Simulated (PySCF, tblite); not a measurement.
# C₅H₁₁BO₃: geometry, infrared bands and NMR shifts

Aim: predict the infrared bands and NMR shifts of C₅H₁₁BO₃ (`CO[C@H]1C[C@@H](B(O)O)C1`).

Computed with tblite 0.8.0 and PySCF 2.14.0, with density-fitted response routines of our own, on a single molecule in the gas phase. Atoms count from 0, in the outputs and in this text.

## (1) Starting geometry

20 atoms, charge 0, multiplicity 1; geometry from: force field or distance geometry start.

Bonds of the start (Å): C0–O1 1.40, O1–C2 1.39, C2–C3 1.50, C3–C4 1.52, C4–B5 1.58, B5–O6 1.48, B5–O7 1.49, C4–C8 1.51, C8–C2 1.49, C0–H9 1.13, C0–H10 1.10, C0–H11 1.11, C2–H12 1.12, C3–H13 1.12, C3–H14 1.12, C4–H15 1.09, O6–H16 1.01, O7–H17 0.98, C8–H18 1.09, C8–H19 1.11.

## (2) Geometry optimisation with GFN2-xTB

What the job is given:

```
{"job": {"kind": "relax", "xc": "GFN2-xTB", "basis": "xTB"}, "charge": 0, "multiplicity": 1}
C     -2.924700    -0.861100    -0.266100
O     -1.543800    -1.058900    -0.184000
C     -0.959600     0.204500    -0.165400
C     -0.013400     0.400100     0.985800
C      1.130900     0.444900    -0.013200
B      2.120000    -0.781600     0.141100
O      1.988600    -1.487300     1.432400
O      3.540100    -0.555200    -0.248600
C      0.149900     0.357500    -1.151300
H     -3.242900    -0.258400     0.638700
H     -3.424700    -1.843300    -0.310900
H     -3.129500    -0.267100    -1.185400
H     -1.694800     1.045300    -0.223000
H      0.044300    -0.446000     1.712100
H     -0.156000     1.393000     1.480500
H      1.686300     1.386600    -0.011900
H      2.475300    -0.936500     2.132000
H      3.618900    -0.312700    -1.197600
H      0.264800    -0.508800    -1.796400
H      0.065000     1.276400    -1.772100
```

Launch:

```console
OMP_NUM_THREADS=1 python probes_run.py task.json out
```

One launch serves the whole session: the jobs run in the order shown.

The program printed:

```text
step      E/eV     max force
  0    -809.05142    4.829
  1    -809.68426    3.041
  2    -809.98152    1.745
  3    -810.08454    1.207
  4    -810.23241    1.164
  5    -810.27527    0.906
  6    -810.38040    0.494
  7    -810.41304    0.449
  8    -810.44257    0.342
  9    -810.46072    0.317
 10    -810.47606    0.295
 11    -810.49035    0.341
 12    -810.50334    0.320
 13    -810.51504    0.278
 14    -810.52623    0.323
 15    -810.54093    0.366
 16    -810.56539    0.552
 17    -810.59855    1.431
 18    -810.65252    0.854
 19    -810.73260    1.819
 20    -810.81130    1.058
 21    -810.86983    1.123
 22    -810.91090    0.870
 23    -810.94538    1.050
 24    -810.99674    0.692
 25    -811.02859    0.347
 26    -811.04997    0.253
 27    -811.06093    0.259
 28    -811.06730    0.427
 29    -811.07377    0.568
 30    -811.07963    0.219
 31    -811.08369    0.112
 32    -811.08721    0.149
 33    -811.09153    0.175
 34    -811.09583    0.139
 35    -811.09968    0.133
 36    -811.10294    0.144
 37    -811.10604    0.136
 38    -811.10901    0.133
 39    -811.11169    0.120
 40    -811.11419    0.149
 41    -811.11647    0.150
 42    -811.11845    0.111
 43    -811.12021    0.097
 44    -811.12194    0.095
 45    -811.12363    0.095
 46    -811.12498    0.084
 47    -811.12591    0.068
 48    -811.12678    0.071
 49    -811.12806    0.084
 50    -811.12995    0.106
 51    -811.13208    0.109
 52    -811.13373    0.077
 53    -811.13477    0.070
 54    -811.13559    0.070
 55    -811.13650    0.069
 56    -811.13748    0.077
 57    -811.13841    0.088
 58    -811.13928    0.061
 59    -811.14011    0.065
 60    -811.14098    0.066
 61    -811.14209    0.082
 62    -811.14385    0.132
 63    -811.14701    0.181
 64    -811.15196    0.202
 65    -811.15621    0.158
 66    -811.15889    0.205
 67    -811.16195    0.224
 68    -811.16605    0.169
 69    -811.17273    0.177
 70    -811.17707    0.208
 71    -811.18118    0.243
 72    -811.18471    0.164
 73    -811.18766    0.243
 74    -811.19122    0.073
 75    -811.19297    0.074
 76    -811.19401    0.087
 77    -811.19493    0.104
 78    -811.19641    0.114
 79    -811.19805    0.104
 80    -811.19950    0.078
 81    -811.20045    0.066
 82    -811.20116    0.068
 83    -811.20184    0.067
 84    -811.20245    0.088
 85    -811.20297    0.075
 86    -811.20360    0.077
 87    -811.20470    0.074
 88    -811.20548    0.073
 89    -811.20660    0.060
 90    -811.20722    0.053
 91    -811.20766    0.050
 92    -811.20801    0.042
 93    -811.20837    0.031
 94    -811.20869    0.033
 95    -811.20894    0.039
 96    -811.20915    0.046
 97    -811.20938    0.049
 98    -811.20967    0.050
 99    -811.20997    0.046
100    -811.21022    0.045
101    -811.21044    0.042
102    -811.21067    0.040
103    -811.21096    0.038
104    -811.21127    0.035
105    -811.21157    0.033
106    -811.21183    0.032
107    -811.21211    0.037
108    -811.21239    0.037
109    -811.21262    0.037
110    -811.21271    0.051
111    -811.21286    0.024
112    -811.21294    0.018
113    -811.21306    0.018
114    -811.21312    0.017
115    -811.21318    0.015
116    -811.21324    0.016
117    -811.21333    0.020
118    -811.21345    0.027
119    -811.21358    0.027
120    -811.21370    0.020
121    -811.21378    0.019
122    -811.21385    0.016
123    -811.21390    0.013
124    -811.21394    0.012
125    -811.21396    0.010
126    -811.21398    0.009
```

Relaxation path: (not every step is listed)

```
step  energy from step 0 (eV)  largest force (eV/Å)
   0                   0.0000                4.8286
   1                  -0.6328                3.0413
   2                  -0.9301                1.7453
   3                  -1.0331                1.2069
   4                  -1.1810                1.1635
   5                  -1.2238                0.9057
   6                  -1.3290                0.4943
   7                  -1.3616                0.4488
   8                  -1.3912                0.3424
  19                  -1.6812                1.8193
  30                  -2.0282                0.2191
  41                  -2.0651                0.1501
  52                  -2.0823                0.0774
  63                  -2.0956                0.1813
  74                  -2.1398                0.0732
  85                  -2.1516                0.0751
  96                  -2.1577                0.0457
 107                  -2.1607                0.0374
 118                  -2.1620                0.0270
 121                  -2.1624                0.0186
 122                  -2.1624                0.0162
 123                  -2.1625                0.0127
 124                  -2.1625                0.0116
 125                  -2.1625                0.0102
 126                  -2.1626                0.0088
```

Close pairs (by a distance rule), those that changed most:

```
  bond  before (Å)  after (Å)  change (Å)
 B5–O6       1.477      1.346      -0.131
 B5–O7       1.490      1.362      -0.127
O6–H16       1.015      0.958      -0.056
 C4–C8       1.505      1.549      +0.044
 C2–C8       1.492      1.534      +0.042
 C2–C3       1.503      1.542      +0.039
 C0–H9       1.133      1.096      -0.037
C3–H14       1.118      1.087      -0.031
```

The end geometry stands in the next job.

## (3) Infrared spectrum with GFN2-xTB

What the job is given:

```
{"job": {"kind": "ir", "xc": "GFN2-xTB", "basis": "xTB"}, "charge": 0, "multiplicity": 1}
C     -3.012514    -0.760517    -0.118898
O     -1.794182    -0.785951    -0.816685
C     -0.965384     0.311915    -0.530758
C     -0.263218     0.334069     0.842239
C      1.092704     0.531902     0.129768
B      2.318642    -0.404995     0.556021
O      2.358050    -0.918025     1.799772
O      3.334929    -0.710214    -0.298507
C      0.400906     0.227483    -1.222316
H     -2.856830    -0.798155     0.965253
H     -3.570654    -1.639496    -0.435098
H     -3.587827     0.143152    -0.359052
H     -1.502792     1.249610    -0.741257
H     -0.321676    -0.626843     1.347114
H     -0.566584     1.122741     1.526563
H      1.388434     1.583756     0.170047
H      3.119460    -1.473730     1.972309
H      3.270203    -0.345028    -1.178935
H      0.582372    -0.784600    -1.578228
H      0.570812     0.934211    -2.032388
```

The program printed:

```text
mode    cm-1     km/mol
  1      16.2      1.88
  2      38.1      0.26
  3      94.7      6.95
  4     152.5      0.42
  5     182.8      0.76
  6     208.4      0.70
  7     255.7      5.41
  8     353.9      9.30
  9     400.5      1.09
 10     425.1     18.22
 11     457.7      0.49
 12     546.7     34.11
 13     556.4     48.46
 14     619.1     41.19
 15     642.4    261.19
 16     758.2     18.13
 17     839.8      0.58
 18     910.9      8.24
 19     952.2     95.73
 20     955.9    157.97
 21     998.2     50.80
 22    1007.3      0.25
 23    1043.3     12.47
 24    1068.2      6.99
 25    1072.4      6.51
 26    1092.1     75.21
 27    1116.6      2.03
 28    1135.2      6.10
 29    1144.3     39.17
 30    1203.0    105.19
 31    1212.6    175.37
 32    1215.9     13.58
 33    1232.3     22.63
 34    1242.5     35.18
 35    1253.0     23.57
 36    1284.7    202.24
 37    1307.5    265.41
 38    1330.5     54.41
 39    1404.9      0.49
 40    1461.2      0.35
 41    1469.4      4.44
 42    1473.7      1.43
 43    1492.3      3.20
 44    2836.1     79.17
 45    2892.3     63.23
 46    2924.9     47.50
 47    2942.6     39.30
 48    2997.4     60.58
 49    3010.3     42.13
 50    3018.8     37.41
 51    3025.8     28.81
 52    3031.1     23.71
 53    3607.2     14.91
 54    3657.4     15.44
```

Which atoms move in the most intense modes:

```
cm⁻¹  km/mol                       atoms
 642   261.2           H16 42 %, B5 26 %
 952    95.7  H16 60 %, O7 14 %, O6 13 %
 956   158.0           H17 67 %, O6 15 %
1203   105.2            C2 18 %, O1 15 %
1213   175.4           B5 26 %, H15 21 %
1285   202.2  B5 31 %, C4 20 %, H15 18 %
1308   265.4   B5 55 %, C4 14 %, O6 13 %
2836    79.2                    H12 93 %
```

## (4) Shielding tensors: PBE0/pcSseg-1

Settings changed since step 3:

```diff
@@ -1,2 +1,2 @@
-{"job": {"kind": "ir", "xc": "GFN2-xTB", "basis": "xTB"}, "charge": 0, "multiplicity": 1}
+{"job": {"kind": "nmr", "xc": "PBE0", "basis": "pcSseg-1"}, "charge": 0, "multiplicity": 1}
 C     -3.012514    -0.760517    -0.118898
```

Level: GIAO PBE0/pcSseg-1 NMR shielding, non-relativistic, gas phase.

The program printed:

```text
coarse grid: 16600 points
cycle   1  E = -446.9283795993  dE =  1.308e+00  |g| = 9.899e-01  |ddm| = 3.933e+00
cycle   2  E = -446.7798889567  dE =  1.485e-01  |g| = 1.363e+00  |ddm| = 1.721e+00
cycle   3  E = -447.1073030598  dE = -3.274e-01  |g| = 1.036e-01  |ddm| = 1.075e+00
cycle   4  E = -447.1090130150  dE = -1.710e-03  |g| = 5.011e-02  |ddm| = 1.133e-01
cycle   5  E = -447.1095285075  dE = -5.155e-04  |g| = 9.831e-03  |ddm| = 4.480e-02
cycle   6  E = -447.1095439588  dE = -1.545e-05  |g| = 3.565e-03  |ddm| = 8.698e-03
cycle   7  E = -447.1095463528  dE = -2.394e-06  |g| = 7.379e-04  |ddm| = 3.156e-03
final grid: 159968 points
cycle   8  E = -447.1938594949  dE = -4.901e-05  |g| = 1.386e-02  |ddm| = 3.571e-02
cycle   9  E = -447.1938199868  dE =  3.951e-05  |g| = 2.016e-02  |ddm| = 2.240e-02
cycle  10  E = -447.1938974570  dE = -7.747e-05  |g| = 1.327e-03  |ddm| = 1.371e-02
cycle  11  E = -447.1938978352  dE = -3.782e-07  |g| = 2.613e-04  |ddm| = 1.473e-03
cycle  12  E = -447.1938978469  dE = -1.165e-08  |g| = 1.042e-04  |ddm| = 2.790e-04
cycle  13  E = -447.1938978487  dE = -1.810e-09  |g| = 2.898e-05  |ddm| = 7.942e-05
cycle  14  E = -447.1938978488  dE = -1.547e-10  |g| = 4.940e-06  |ddm| = 2.141e-05
converged SCF energy = -447.1938978488

GIAO shielding tensors (ppm)
atom      isotropic    diamagn.    paramagn.     s11        s22        s33       span
  0 C      130.434     243.827    -113.394     97.103    110.541    183.656     86.553
  1 O      279.507     397.422    -117.915    251.641    263.655    323.224     71.582
  2 C      111.708     250.448    -138.739     85.285     93.031    156.810     71.525
  3 C      154.535     250.891     -96.356    140.011    146.011    177.583     37.571
  4 C      175.224     257.432     -82.208    164.847    177.194    183.631     18.784
  5 B       70.074     192.930    -122.855     49.872     67.978     92.373     42.502
  6 O      219.841     385.504    -165.663    120.438    254.735    284.351    163.913
  7 O      214.524     385.840    -171.316    101.511    258.963    283.100    181.589
  8 C      154.403     252.373     -97.971    135.452    147.867    179.889     44.437
  9 H       28.341      29.774      -1.432     24.087     26.975     33.962      9.875
 10 H       28.073      27.939       0.134     23.996     25.583     34.639     10.643
 11 H       28.804      28.411       0.393     25.073     26.141     35.197     10.125
 12 H       27.890      33.343      -5.452     24.463     28.475     30.733      6.270
 13 H       29.487      32.948      -3.461     25.063     30.803     32.595      7.532
 14 H       29.447      32.407      -2.960     25.732     27.697     34.912      9.180
 15 H       30.315      33.178      -2.864     27.077     28.523     35.345      8.268
 16 H       27.644      28.193      -0.550     21.929     22.899     38.103     16.175
 17 H       27.758      32.352      -4.595     21.401     26.321     35.550     14.149
 18 H       29.823      33.566      -3.743     26.468     30.065     32.935      6.467
 19 H       29.341      32.418      -3.077     25.773     27.242     35.008      9.235
```

Wall time 42 s (1 thread of Arm Neoverse V2, shared host); peak memory 0.93 GiB.

Shifts follow as δ = σ(reference) − σ, with reference shieldings (ppm) from runs at the same level and on the same kind of geometry: 1H TMS 31.72, 13C TMS 186.9, 17O H2O 336.1, 11B BF3·OEt2 100.1. The references are single molecules in the gas phase, so shifts against H2O, NH3, PH3, H3PO4 or CFCl3 are not on the usual liquid scales and can be off by tens of ppm. Atoms listed in one row are averaged.

```
       atoms                              environment  σ (ppm)  δ (ppm)  δ scaled to CDCl3
          C2                       sp3 CH bonded to O    111.7     75.2               71.5
          C0                methyl carbon bonded to O    130.4     56.5               53.2
      C3, C8                        sp3 CH2 in a ring    154.5     32.5               29.8
          C4                       sp3 CH bonded to B    175.2     11.7                9.5
    H16, H17        hydrogen on an oxygen bonded to B    27.70     4.02                  –
         H12        hydrogen on an sp3 CH bonded to O    27.89     3.83               3.71
H9, H10, H11  hydrogen on a methyl carbon bonded to O    28.41     3.31               3.23
    H14, H19         hydrogen on an sp3 CH2 in a ring    29.39     2.32               2.30
    H13, H18         hydrogen on an sp3 CH2 in a ring    29.65     2.06               2.05
         H15        hydrogen on an sp3 CH bonded to B    30.31     1.40               1.43
      O6, O7                    oxygen bonded to B, H    217.2    118.9                  –
          O1                             ether oxygen    279.5     56.6                  –
          B5                   boron bonded to C, 2 O     70.1     30.0                  –
```

The scaled column applies a straight-line fit of computed shieldings to shifts measured in CDCl3 (root-mean-square error 0.16 ppm for H, 1.9 ppm for C).

The run also stored atomic charges by several schemes (e):

```
 atoms  Mulliken    IAO  Hirshfeld  ESP fit
    C0     -0.03  -0.20      -0.04    -0.10
    O1     -0.50  -0.39      -0.15    -0.45
    C2      0.00   0.10       0.04     0.60
C3, C8     -0.11  -0.28      -0.08    -0.46
    C4     -0.53  -0.28      -0.10     0.22
    B5      0.61   0.51       0.25     0.55
O6, O7     -0.41  -0.55      -0.26    -0.72
```

Mayer bond orders: C0–O1 0.94, O1–C2 0.91, C2–C3 1.02, C3–C4 1.04, C4–B5 0.88, B5–O6 1.26, B5–O7 1.22, C4–C8 1.02, C8–C2 1.04.

Ring of atoms C2, C3, C4, C8: NICS(0) -1.1, NICS(1) -1.1, NICS(1)zz 3.8 ppm (means of both faces).

Orbitals, density, ELF and potential are computed afterwards from the orbital file.

Frontier orbitals at PBE0/pcSseg-1, with the share of their density that lies nearest to each atom:

```
orbital  energy (eV)                                      lies on
   HOMO        -7.05                    O1 51 %; C3 10 %; H12 8 %
   LUMO         1.08  H17 19 %; H15, H19 about 13 % each; B5 10 %
```

ELF in a plane through or near 8 of the atoms.

Values, 10 rows by 14 columns:
```
0.00 0.00 0.00 0.00 0.00 0.00 0.00 0.00 0.00 0.00 0.00 0.00 0.00 0.00
0.00 0.00 0.00 0.00 0.00 0.00 0.00 0.00 0.00 0.00 0.00 0.00 0.00 0.00
0.00 0.00 0.01 0.17 0.45 0.52 0.00 0.15 0.01 0.02 0.08 0.00 0.00 0.00
0.00 0.00 0.08 0.66 0.32 0.72 0.31 1.00 0.51 0.87 1.00 0.29 0.00 0.00
0.00 0.00 0.01 0.17 0.27 0.39 0.30 0.83 0.23 0.37 0.83 0.34 0.02 0.00
0.00 0.00 0.61 0.78 0.36 0.91 0.55 0.36 0.30 0.27 0.83 1.00 0.34 0.00
0.00 0.00 0.11 0.46 0.09 0.18 0.38 0.71 0.55 0.10 0.02 0.59 0.02 0.00
0.00 0.00 0.00 0.05 0.00 0.10 0.99 0.91 0.04 0.00 0.00 0.00 0.00 0.00
0.00 0.00 0.00 0.00 0.00 0.04 0.92 0.73 0.00 0.00 0.00 0.00 0.00 0.00
0.00 0.00 0.00 0.00 0.00 0.00 0.00 0.00 0.00 0.00 0.00 0.00 0.00 0.00
```
The map spans 12.4 Å across and 9.9 Å up, centred on the molecule. Atoms in the plane (x, y in Å): C2 (1.0, -0.6), B5 (-2.4, 0.4), O6 (-2.5, 1.8), C8 (-0.3, -1.3), H9 (2.8, 1.4), H11 (3.6, -0.1), H13 (0.2, 1.5), H19 (-0.4, -2.3).

On the surface of density 0.002 e/bohr³ the electrostatic potential runs from -1.51 V near O1 to 2.16 V near H17.

## (5) Summary of results

| quantity | value |
| --- | --- |
| strongest single infrared mode (GFN2-xTB) | 1308 cm⁻¹, 265 km/mol |
| zero-point energy (GFN2-xTB) | 102.3 kcal/mol |
| 13C shifts against TMS (PBE0/pcSseg-1, means over atoms taken as alike) | 75.2, 56.5, 32.5, 11.7 ppm |
| 1H shifts against TMS (PBE0/pcSseg-1, means over atoms taken as alike) | 4.02, 3.83, 3.31, 2.32, 2.06, 1.40 ppm |
| 17O shifts against H2O (PBE0/pcSseg-1, means over atoms taken as alike) | 118.9, 56.6 ppm |
| 11B shifts against BF3·OEt2 (PBE0/pcSseg-1) | 30.0 ppm |
| surface potential, least and greatest | -1.51 V and 2.16 V |

**Reading.** Relaxing lowered the energy by 2.163 eV in 126 steps; the close pair that moved most is B5–O6, from 1.477 to 1.346 Å. All 54 modes are real, so the xTB geometry is a minimum. The strongest single mode, at 1308 cm⁻¹, moves mainly B5. Unscaled tight-binding wavenumbers are off by several per cent, some by more. Its intensities can rank the bands wrongly. C2 (sp3 CH bonded to O) lies farthest downfield among carbon, at 75.2 ppm; deshielded by the electronegative neighbour. At PBE0/pcSseg-1: Shielding is most anisotropic at O6, O7 (span 173 ppm, paramagnetic term -168 ppm).
